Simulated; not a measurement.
# Sc3Al: what a guessed cell relaxes into

Aim: relax a trial structure of Sc3Al and see where it ends.

Program: an electronic-structure code. Level of theory: DFT PBE, scalar-relativistic, plane waves, PAW. These are calculated values, not measurements.

## (1) Starting point

The structure is cubic, space group Im-3m (No. 229). The conventional cell has a = 5.473 Å, b = 5.473 Å, c = 5.473 Å, α = 90.00°, β = 90.00°, γ = 90.00°. Around Sc (site symmetry 4/mmm) lie 4 Sc at 2.74 Å and 2 Al at 2.74 Å. Around Al (site symmetry m-3m) lie 6 Sc at 2.74 Å.

Structure file:

```xyz
4
Lattice="-2.7366 2.7366 2.7366 2.7366 -2.7366 2.7366 2.7366 2.7366 -2.7366" Properties=species:S:1:pos:R:3 pbc="T T T"
Sc    2.7366    0.0000    0.0000
Sc    0.0000    2.7366    0.0000
Sc    0.0000    0.0000    2.7366
Al    0.0000    0.0000    0.0000
```

The cell is invented: random cell by space group and Wyckoff sites (Im-3m, No. 229). Lengths come from tabulated atomic sizes and are only a guess.

## (2) Probe: one point on a coarse mesh

The input, input.yaml:

```yaml
crystal:
  lattice:
    - [-2.73656665, 2.73656665, 2.73656665]
    - [2.73656665, -2.73656665, 2.73656665]
    - [2.73656665, 2.73656665, -2.73656665]
  atoms:
    - { symbol: Sc, position: [0.0, 0.5, 0.5] }
    - { symbol: Sc, position: [0.5, 0.0, 0.5] }
    - { symbol: Sc, position: [0.5, 0.5, 0.0] }
    - { symbol: Al, position: [0.0, 0.0, 0.0] }
basis:
  ecutwfc: 420
kpoints:
  mp_grid: { grid: [4, 4, 4] }
hamiltonian:
  xc: pbe
scf:
  occupations: { method: gaussian, width: 0.1 }
  lower_state_search: "off"
output:
  forces: true
  stress: true
  eigenvalues: true
```

Run with:

```bash
dft run input.yaml --threads 1 --pin off --max-ram 2560MiB --backend cpu --events-out ev --progress --plain --runs-dir out
```

What it wrote, shortened:

```text
Warning: RAYON_NUM_THREADS=1 ignored (pool sized by the plan → 1); use --threads N
[...]
Pseudopotentials: kind: paw
Pseudopotential: Sc, paw, valence charge 11, recommended cutoff 420 eV (normal), Sc.paw
Pseudopotential: Al, paw, valence charge 3, recommended cutoff 420 eV (normal), Al.paw
Functional definition: PBE
[...]
Crystal: 4 atoms, lattice volume = 81.974 Å³
Basis set: ecut = 420 eV, 1553 PW (Γ), exchange–correlation on 64×64×64 points (8 copies of the dense FFT grid, shifted against one another)
Bands: 22, of which v1, the nominal top of the filled ones, is band 18 counted from 1 (17 counted from 0)
Symmetry: 48 space group operations
Space group: Im-3m (ITA 229), of the structure as read, at distance tolerance 4.3e-5 Å
k-points: 8 of 64
[...]
SCF iter   1: F=—  HF=-6942.544678 eV  |F-HF|=—  |Δ(HF+E_count)|=         —  Δρ=4.21e-3  dr2=1.40e-2  ethr=1.77e-3  ⟨swp⟩=4.6  Hψ=1594  notcnv=0
[...]
SCF iter   6: F=-6942.541003 eV  HF=-6942.541003 eV  |F-HF|=8.81e-9  |Δ(HF+E_count)|=   7.83e-8  Δρ=4.07e-6  dr2=1.81e-8  ethr=2.78e-10  ⟨swp⟩=6.8  Hψ=718  notcnv=0
[...]
SCF converged after 6 iterations
Free energy (F): -6942.541003 eV
[...]
E sigma→0 (E₀):  -6942.528350 eV
Entropy (-TS):   -0.025307 eV (-6.327 meV/atom)
Fermi energy:    10.044799 eV
[...]
--- Forces (eV/Å), atoms counted from 1 ---
  atom   1  Sc     0.00000000    -0.00000000     0.00000000
  atom   2  Sc     0.00000000     0.00000000    -0.00000000
  atom   3  Sc     0.00000000    -0.00000000    -0.00000000
  atom   4  Al    -0.00000000     0.00000000    -0.00000000
[...]
--- Stress (GPa, compression-positive) ---
        8.617633      -0.000000       0.000000
       -0.000000       8.617633       0.000000
        0.000000       0.000000       8.617633
  P = ⅓ Tr σ = 8.6176 GPa (86.176 kbar)
--- Band table (eV; the first three rows and the last of 8) ---
  k-point 0: bands = ["-39.1445", "-38.9155", "-38.9155", "-18.2535", "-18.2535", "-18.2535", "-17.6173", "-17.6173", "-17.6173", "-17.2630", "-17.2630", "-17.2630", "3.1216", "8.3028", "8.3028", "8.3028", "9.1845", "9.6868", "9.6868", "11.5784", "11.5784", "11.5784", "12.6848", [...]
[...]
```

Wall time 1.6 s (1 thread of Intel Xeon Platinum 8259CL at 2.50GHz (Skylake/Cascade Lake), shared host); peak memory 0.37 GiB.

Read-out: pressure 8.6 GPa, largest force 0.00 eV/Å, gap on this mesh none (metal). A guess like this is first relaxed loosely on the coarse mesh.

## (3) Coarse relaxation

Changes to input.yaml since step 2:

```diff
@@ -23 +23,6 @@
   eigenvalues: true
+relax:
+  adjacent_minimum: "off"
+  f_tol: 0.04
+  max_steps: 70
+  cell: { stress_tol: 0.4 }
```

Run with:

```bash
dft run input.yaml --threads 1 --pin off --max-ram 2560MiB --backend cpu --events-out ev --progress --plain --runs-dir out
```

What it wrote:

```text
Warning: RAYON_NUM_THREADS=1 ignored (pool sized by the plan → 1); use --threads N
Engine: dft, x86_64-unknown-linux-gnu
Pseudopotentials: kind: paw
Pseudopotential: Sc, paw, valence charge 11, recommended cutoff 420 eV (normal), Sc.paw
Pseudopotential: Al, paw, valence charge 3, recommended cutoff 420 eV (normal), Al.paw
Functional definition: PBE
  parameter kappa = 0.804
  parameter beta = 0.06672455060314922
  exchange = pbe_x(kappa = kappa, mu = beta*pi^2/3)
  correlation = pbe_c(beta = beta)
Crystal: 4 atoms, lattice volume = 81.974 Å³
Basis set: ecut = 420 eV, 1553 PW (Γ), exchange–correlation on 64×64×64 points (8 copies of the dense FFT grid, shifted against one another)
Bands: 22, of which v1, the nominal top of the filled ones, is band 18 counted from 1 (17 counted from 0)
Symmetry: 48 space group operations
Space group: Im-3m (ITA 229), of the structure as read, at distance tolerance 4.3e-5 Å
k-points: 8 of 64
Non-local potential: Sc, projectors of the file, l = 0: 3, l = 1: 2, l = 2: 3, l = 3: 1
Non-local potential: Al, projectors of the file, l = 0: 2, l = 1: 2, l = 2: 1
PAW form: soft (Blöchl's): semilocal exchange-correlation on the pseudo side does not see the compensation charge
PAW one-centre angular grid: Sc, 590 points (default); XC on 64 Gauss nodes
PAW one-centre angular grid: Al, 110 points (default); XC on 64 Gauss nodes
Initial density: superposition of atomic densities (neutral atoms: chi_scale 0, normalization atom), corrected by the library's trained network
Initial wavefunctions: pseudopotential atomic-orbital guess
Functional: x = pbe(κ = 0.804, μ = 0.2195149727645171), c = pbe(β = 0.06672455060314922)
SCF iter   1: F=—  HF=-6942.544679 eV  |F-HF|=—  |Δ(HF+E_count)|=         —  Δρ=4.21e-3  dr2=1.40e-2  ethr=1.77e-3  ⟨swp⟩=4.6  Hψ=1594  notcnv=0
automatic band count: the SCF goes on with 26 bands, as 22 were too few: the levels above may hold too much charge
preconditioner: auto → Kerker (q_TF=auto, 2.379 Å⁻¹)  [metal: Δε(μ)=0.046 eV  Ē_g=3.623 eV  σ=0.100 eV  W_gap=0.24  n_scr=18 (ndim 8)  ℏωp=14.2 eV  f_vac=0.000  D(μ)=4.91/eV (n_scr^D=54)]
SCF iter   2: F=—  HF=-6942.541917 eV  |F-HF|=—  |Δ(HF+E_count)|=   2.76e-3  Δρ=2.23e-3  dr2=4.44e-3  ethr=3.90e-5  ⟨swp⟩=1.1  Hψ=274  notcnv=0
preconditioner: auto → Resta (q_TF=auto, 2.379 Å⁻¹)  ε∞=16.4  [insulator: Δε(μ)=0.161 eV  Ē_g=3.619 eV  σ=0.100 eV  W_gap=0.53  n_scr=18 (ndim 8)  ℏωp=14.2 eV  f_vac=0.000  D(μ)=4.99/eV (n_scr^D=54)  ε∞_Penn≈16.4]
SCF iter   3: F=—  HF=-6942.541005 eV  |F-HF|=—  |Δ(HF+E_count)|=   9.12e-4  Δρ=3.42e-4  dr2=1.29e-4  ethr=1.23e-5  ⟨swp⟩=2.0  Hψ=240  notcnv=0
SCF iter   4: F=—  HF=-6942.540980 eV  |F-HF|=—  |Δ(HF+E_count)|=   2.54e-5  Δρ=5.80e-5  dr2=4.05e-6  ethr=3.58e-7  ⟨swp⟩=2.1  Hψ=249  notcnv=0
SCF iter   5: F=—  HF=-6942.541003 eV  |F-HF|=—  |Δ(HF+E_count)|=   2.35e-5  Δρ=1.73e-5  dr2=2.46e-7  ethr=1.13e-8  ⟨swp⟩=2.0  Hψ=234  notcnv=0
SCF iter   6: F=-6942.541003 eV  HF=-6942.541003 eV  |F-HF|=8.80e-9  |Δ(HF+E_count)|=   7.82e-8  Δρ=4.07e-6  dr2=1.81e-8  ethr=2.78e-10  ⟨swp⟩=6.8  Hψ=717  notcnv=0
SCF 1 converged in 6 iterations: F = -6942.541003 eV  dr2 = 1.81e-8
relax step   1: F+E_penalty+E_count = -6942.54100334 eV  Δ(F+E_penalty+E_count) = +0.000e0 eV  max|allowed force component| = 7.833e-29 eV/Å  Δτ_max = 0.0000 Å  P = +8.618 GPa  Ω = 81.974 Å³  (6 SCF iters, dr2 threshold 1.00e-7 eV, accepted)
Crystal: 4 atoms, lattice volume = 94.557 Å³
Basis set: ecut = 420 eV, 1865 PW (Γ), exchange–correlation on 64×64×64 points (8 copies of the dense FFT grid, shifted against one another)
Bands: 26, of which v1, the nominal top of the filled ones, is band 18 counted from 1 (17 counted from 0)
Initial density: handed on by an earlier stage of this run
Initial wavefunctions: those handed on with the density
iter 1 solved again at ethr=6.43e-5 eV; its pass at ethr=3.10e-3 eV (dr2=2.31e-2 eV) is discarded
SCF iter   1: F=—  HF=-6942.868381 eV  |F-HF|=—  |Δ(HF+E_count)|=         —  Δρ=3.24e-3  dr2=2.32e-2  ethr=6.43e-5  ⟨swp⟩=1.0  Hψ=1156  notcnv=0
preconditioner: auto → Kerker (q_TF=auto, 2.323 Å⁻¹)  [metal: Δε(μ)=0.076 eV  Ē_g=3.310 eV  σ=0.100 eV  W_gap=0.39  n_scr=18 (ndim 8)  ℏωp=13.2 eV  f_vac=0.000  D(μ)=8.10/eV (n_scr^D=86)]
SCF iter   2: F=—  HF=-6942.866254 eV  |F-HF|=—  |Δ(HF+E_count)|=   2.13e-3  Δρ=1.99e-3  dr2=8.57e-3  ethr=6.43e-5  ⟨swp⟩=1.0  Hψ=208  notcnv=0
SCF iter   3: F=—  HF=-6942.864432 eV  |F-HF|=—  |Δ(HF+E_count)|=   1.82e-3  Δρ=4.09e-4  dr2=1.78e-4  ethr=2.38e-5  ⟨swp⟩=2.0  Hψ=253  notcnv=0
SCF iter   4: F=—  HF=-6942.864365 eV  |F-HF|=—  |Δ(HF+E_count)|=   6.70e-5  Δρ=8.51e-5  dr2=7.42e-6  ethr=4.94e-7  ⟨swp⟩=2.0  Hψ=232  notcnv=0
iter 5 did not close the SCF: its close was put off for the readings that it lacked (scf_convergence_deferred on its scf_iter line)
SCF iter   5: F=-6942.864364 eV  HF=-6942.864364 eV  |F-HF|=1.47e-7  |Δ(HF+E_count)|=   1.28e-6  Δρ=1.52e-5  dr2=3.36e-7  ethr=2.06e-8  ⟨swp⟩=2.0  Hψ=250  notcnv=0
SCF iter   6: F=-6942.864364 eV  HF=-6942.864364 eV  |F-HF|=3.66e-10  |Δ(HF+E_count)|=   9.27e-9  Δρ=3.69e-6  dr2=1.03e-8  ethr=9.34e-10  ⟨swp⟩=2.6  Hψ=700  notcnv=0
SCF 2 converged in 6 iterations: F = -6942.864364 eV  dr2 = 1.03e-8
relax step   2: F+E_penalty+E_count = -6942.86436387 eV  Δ(F+E_penalty+E_count) = -3.234e-1 eV  max|allowed force component| = 3.153e-29 eV/Å  Δτ_max = 0.0000 Å  P = +0.544 GPa  Ω = 94.557 Å³  energy of the carried Pulay correction = -2.380e-3 eV  (6 SCF iters, dr2 threshold 4.00e-7 eV, accepted)
Crystal: 4 atoms, lattice volume = 95.544 Å³
iter 1 solved again at ethr=3.35e-7 eV; its pass at ethr=3.10e-3 eV (dr2=1.21e-4 eV) is discarded
SCF iter   1: F=—  HF=-6942.866230 eV  |F-HF|=—  |Δ(HF+E_count)|=         —  Δρ=2.27e-4  dr2=1.03e-4  ethr=3.35e-7  ⟨swp⟩=2.0  Hψ=1109  notcnv=0
preconditioner: auto → Kerker (q_TF=auto, 2.319 Å⁻¹)  [metal: Δε(μ)=0.072 eV  Ē_g=3.262 eV  σ=0.100 eV  W_gap=0.38  n_scr=18 (ndim 8)  ℏωp=13.2 eV  f_vac=0.000  D(μ)=9.18/eV (n_scr^D=134)]
SCF iter   2: F=—  HF=-6942.866189 eV  |F-HF|=—  |Δ(HF+E_count)|=   4.15e-5  Δρ=1.44e-4  dr2=3.91e-5  ethr=2.87e-7  ⟨swp⟩=1.0  Hψ=208  notcnv=0
SCF iter   3: F=—  HF=-6942.866180 eV  |F-HF|=—  |Δ(HF+E_count)|=   8.23e-6  Δρ=2.75e-5  dr2=8.62e-7  ethr=1.09e-7  ⟨swp⟩=2.0  Hψ=253  notcnv=0
iter 4 did not close the SCF: its close was put off for the readings that it lacked (scf_convergence_deferred on its scf_iter line)
SCF iter   4: F=-6942.866180 eV  HF=-6942.866180 eV  |F-HF|=1.72e-8  |Δ(HF+E_count)|=   1.44e-7  Δρ=5.37e-6  dr2=4.05e-8  ethr=2.40e-9  ⟨swp⟩=2.0  Hψ=238  notcnv=0
iter 5 did not close the SCF: its close was put off for the readings that it lacked (scf_convergence_deferred on its scf_iter line)
SCF iter   5: F=-6942.866180 eV  HF=-6942.866180 eV  |F-HF|=2.44e-10  |Δ(HF+E_count)|=   4.59e-9  Δρ=1.42e-6  dr2=1.22e-9  ethr=1.13e-10  ⟨swp⟩=2.0  Hψ=245  notcnv=0
SCF iter   6: F=-6942.866180 eV  HF=-6942.866180 eV  |F-HF|=1.36e-11  |Δ(HF+E_count)|=  1.75e-10  Δρ=2.45e-7  dr2=7.40e-11  ethr=3.39e-12  ⟨swp⟩=1.0  Hψ=607  notcnv=0
SCF 3 converged in 6 iterations: F = -6942.866180 eV  dr2 = 7.40e-11
relax step   3: F+E_penalty+E_count = -6942.86618035 eV  Δ(F+E_penalty+E_count) = -1.816e-3 eV  max|allowed force component| = 1.971e-29 eV/Å  Δτ_max = 0.0000 Å  P = +0.106 GPa  Ω = 95.544 Å³  energy of the carried Pulay correction = -2.553e-3 eV  (6 SCF iters, dr2 threshold 4.00e-7 eV, accepted)
Basis set: ecut = 420 eV, 1865 PW (Γ), exchange–correlation on 72×72×72 points (8 copies of the dense FFT grid, shifted against one another)
Initial wavefunctions: pseudopotential atomic-orbital guess (no wavefunctions were taken with the density)
iter 1 solved again at ethr=1.53e-8 eV; its pass at ethr=3.10e-3 eV (dr2=5.52e-6 eV) is discarded
SCF iter   1: F=—  HF=-6942.869380 eV  |F-HF|=—  |Δ(HF+E_count)|=         —  Δρ=1.81e-4  dr2=5.45e-6  ethr=1.53e-8  ⟨swp⟩=3.1  Hψ=1308  notcnv=0
preconditioner: auto → Kerker (q_TF=auto, 2.319 Å⁻¹)  [metal: Δε(μ)=0.071 eV  Ē_g=3.260 eV  σ=0.100 eV  W_gap=0.38  n_scr=18 (ndim 8)  ℏωp=13.2 eV  f_vac=0.000  D(μ)=9.22/eV (n_scr^D=134)]
SCF iter   2: F=—  HF=-6942.869385 eV  |F-HF|=—  |Δ(HF+E_count)|=   5.12e-6  Δρ=9.50e-5  dr2=1.26e-6  ethr=1.51e-8  ⟨swp⟩=2.1  Hψ=312  notcnv=0
SCF iter   3: F=—  HF=-6942.869388 eV  |F-HF|=—  |Δ(HF+E_count)|=   3.19e-6  Δρ=8.62e-6  dr2=1.62e-8  ethr=3.51e-9  ⟨swp⟩=3.0  Hψ=378  notcnv=0
iter 4 did not close the SCF: its close was put off for the readings that it lacked (scf_convergence_deferred on its scf_iter line)
SCF iter   4: F=-6942.869388 eV  HF=-6942.869388 eV  |F-HF|=4.82e-11  |Δ(HF+E_count)|=   2.40e-8  Δρ=5.20e-7  dr2=1.57e-10  ethr=4.50e-11  ⟨swp⟩=2.0  Hψ=261  notcnv=0
iter 5 did not close the SCF: its close was put off for the readings that it lacked (scf_convergence_deferred on its scf_iter line)
SCF iter   5: F=-6942.869388 eV  HF=-6942.869388 eV  |F-HF|=3.64e-12  |Δ(HF+E_count)|=  1.17e-10  Δρ=1.24e-7  dr2=1.19e-11  ethr=1.00e-12  ⟨swp⟩=2.0  Hψ=253  notcnv=0
SCF iter   6: F=-6942.869388 eV  HF=-6942.869388 eV  |F-HF|=0.00e0  |Δ(HF+E_count)|=    0.00e0  Δρ=2.69e-8  dr2=1.01e-12  ethr=1.00e-12  ⟨swp⟩=1.1  Hψ=451  notcnv=0
SCF 4 converged in 6 iterations: F = -6942.869388 eV  dr2 = 1.01e-12
relax step   4: F+E_penalty+E_count = -6942.86938837 eV  Δ(F+E_penalty+E_count) = -3.208e-3 eV  max|allowed force component| = 1.931e-29 eV/Å  Δτ_max = 0.0000 Å  P = +0.124 GPa  Ω = 95.544 Å³  stress off target by 1.24e-1 GPa  SCF on the basis re-selected at this cell (its energy is not comparable with the rows above)  (6 SCF iters)
basis re-selected at this cell: Δ(F+E_penalty+E_count) = -3.208e-3 eV, ΔP = +0.018 GPa vs the last step (what re-selecting the basis moved, of the pressure what is left beyond the Pulay correction that the steps carried, after the strain that the cell walked since its last selection, with what the two solves' SCF thresholds leave and, on support functions, any second-order correction that the steps lacked; it is no measure of the basis error at this ecutwfc). The dense FFT grid was sized anew with the basis: this SCF ran on 36×36×36 points, the steps before it on 32×32×32, so part of this shift can come from that change (see relax.cell in the input reference). This SCF's stress stands 1.24e-1 GPa from its target on what of the cell is left free (relax.cell.stress_tol is 4.00e-1 GPa) and its largest allowed force component is 1.93e-29 eV/Å (relax.f_tol is 4.00e-2 eV/Å): within both
SCF converged after 6 iterations
Free energy (F): -6942.869388 eV
Harris-Foulkes:  -6942.869388 eV  (|F-HF|=0.00e0)
Internal energy: -6942.823261 eV  (E = F + TS)
E sigma→0 (E₀):  -6942.846325 eV
Entropy (-TS):   -0.046128 eV (-11.532 meV/atom)
Fermi energy:    8.322062 eV
--- Per-component energies (eV) ---
  E_band       = -524.891195
  E_kinetic    = 805.777492
  E_local      = -2876.896779  (includes V_loc(G=0)·N_el)
  E_nonlocal   = 266.743945
  E_hartree    = 1024.745926
  E_xc         = -350.853283
  E_vxc        = -413.937616  (∫ρ·V_xc dr)
  E_paw        = -3336.477657  (= ΣΔE_a)
  E_vpaw       = -356.070079  (= ΣTr[D̂ρ^β])
  E_aug_tail   = 0.000027  (compensation charges beyond the density's cutoff)
  E_ewald      = -2475.862931
  E_smearing   = -0.046128  (= −TS)
  E_closure    = -0.000000  (closes the sum)
  Σ components = -6942.869388   (vs F -6942.869388, Δ=0.00e0)
--- Forces (eV/Å), atoms counted from 1 ---
  atom   1  Sc    -0.00000000    -0.00000000     0.00000000
  atom   2  Sc     0.00000000     0.00000000     0.00000000
  atom   3  Sc     0.00000000     0.00000000     0.00000000
  atom   4  Al    -0.00000000     0.00000000     0.00000000
  max |Σ_I F_I| component: 6.04e-29 eV/Å
--- Stress (GPa, compression-positive) ---
        0.124409      -0.000000       0.000000
       -0.000000       0.124409      -0.000000
       -0.000000       0.000000       0.124409
  P = ⅓ Tr σ = 0.1244 GPa (1.244 kbar)
--- Band table (eV; the first three rows and the last of 8) ---
  k-point 0: bands = ["-41.1586", "-41.0281", "-41.0281", "-20.1116", "-20.1116", "-20.1116", "-19.6668", "-19.6668", "-19.6668", "-19.4677", "-19.4677", "-19.4677", "1.8246", "7.0097", "7.0097", "7.0097", "7.3084", "8.0289", "8.0289", "9.5557", "9.5557", "9.5557", "10.5778", "10.5778", "11.2303", "11.2303"]
  k-point 1: bands = ["-41.1418", "-41.0448", "-41.0287", "-20.1131", "-20.0251", "-20.0197", "-19.6801", "-19.6669", "-19.6633", "-19.5618", "-19.5556", "-19.4715", "2.3783", "6.2436", "6.8272", "7.4176", "7.6335", "8.1505", "8.2079", "8.4484", "9.4509", "9.8442", "10.3100", "10.5346", "10.6923", "11.1035"]
  k-point 2: bands = ["-41.1143", "-41.0720", "-41.0292", "-20.1145", "-19.8218", "-19.8026", "-19.8005", "-19.8003", "-19.6632", "-19.6596", "-19.6374", "-19.4754", "3.3577", "4.9452", "6.6783", "7.6269", "8.1348", "8.2138", "8.4734", "9.1192", "9.1272", "9.5959", "9.7679", "9.8295", "10.1110", "10.6268"]
  k-point 7: bands = ["-41.1131", "-41.1131", "-40.9884", "-20.1269", "-20.1269", "-20.1269", "-19.6502", "-19.6502", "-19.6502", "-19.4744", "-19.4744", "-19.4744", "3.5233", "6.9053", "6.9053", "6.9053", "7.0003", "7.0003", "8.3421", "8.3421", "8.3421", "8.3477", "10.3282", "10.3282", "10.8409", "10.8409"]
--- Relaxed structure (3 steps of the walk, 3 accepted, 1 SCFs on fresh bases) ---
  F+E_penalty+E_count = -6942.86938837 eV   max|allowed force component| = 1.931e-29 eV/Å   (the final SCF, on the basis selected at the relaxed cell)
  cell:  # Å, volume = 95.5438 Å³
    - [-2.879923051314221, 2.879923051314221, 2.879923051314221]
    - [2.879923051314221, -2.879923051314221, 2.879923051314221]
    - [2.879923051314221, 2.879923051314221, -2.879923051314221]
  atoms:
    - { symbol: Sc, position: [1.3909777978757492e-34, 0.5, 0.5] }
    - { symbol: Sc, position: [0.5, -8.26739873755585e-34, 0.5] }
    - { symbol: Sc, position: [0.5, 0.5, -9.482523225946026e-34] }
    - { symbol: Al, position: [-1.0439344074352016e-33, 2.7447264195480703e-33, 2.146516815287506e-33] }
```

Run time: 5.9 s. Hardware: 1 thread of Intel Xeon Platinum 8259CL at 2.50GHz (Skylake/Cascade Lake), shared host; peak memory 0.41 GiB.

The steps of the relaxation:

| step | energy from step 1 (eV/cell) | largest force component (eV/Å) | pressure (GPa) | volume (Å³) |
| --- | --- | --- | --- | --- |
| 1 | 0.0000 | 0.0000 | 8.62 | 81.97 |
| 2 | -0.3234 | 0.0000 | 0.54 | 94.56 |
| 3 | -0.3252 | 0.0000 | 0.11 | 95.54 |
| 4 | -0.3284 | 0.0000 | 0.12 | 95.54 |

Step 1 is the start. Step 4 repeats the geometry before it on a plane-wave basis chosen anew for that cell, so its energy need not be comparable with the rows above.

Lengths and angles in the start's conventional setting:

|  | before | after | change |
| --- | --- | --- | --- |
| a (Å) | 5.473 | 5.760 | +5.2 % |
| b (Å) | 5.473 | 5.760 | +5.2 % |
| c (Å) | 5.473 | 5.760 | +5.2 % |
| volume (Å³/atom) | 20.49 | 23.89 | +16.6 % |
| shortest distance (Å) | 2.737 | 2.880 | +5.2 % |
| space group (0.01 Å) | Im-3m | Im-3m | same |

Forces and stress were held to the start's 48 operations: a distortion of lower symmetry was not tested.

(Continued in part 2 of 2.)
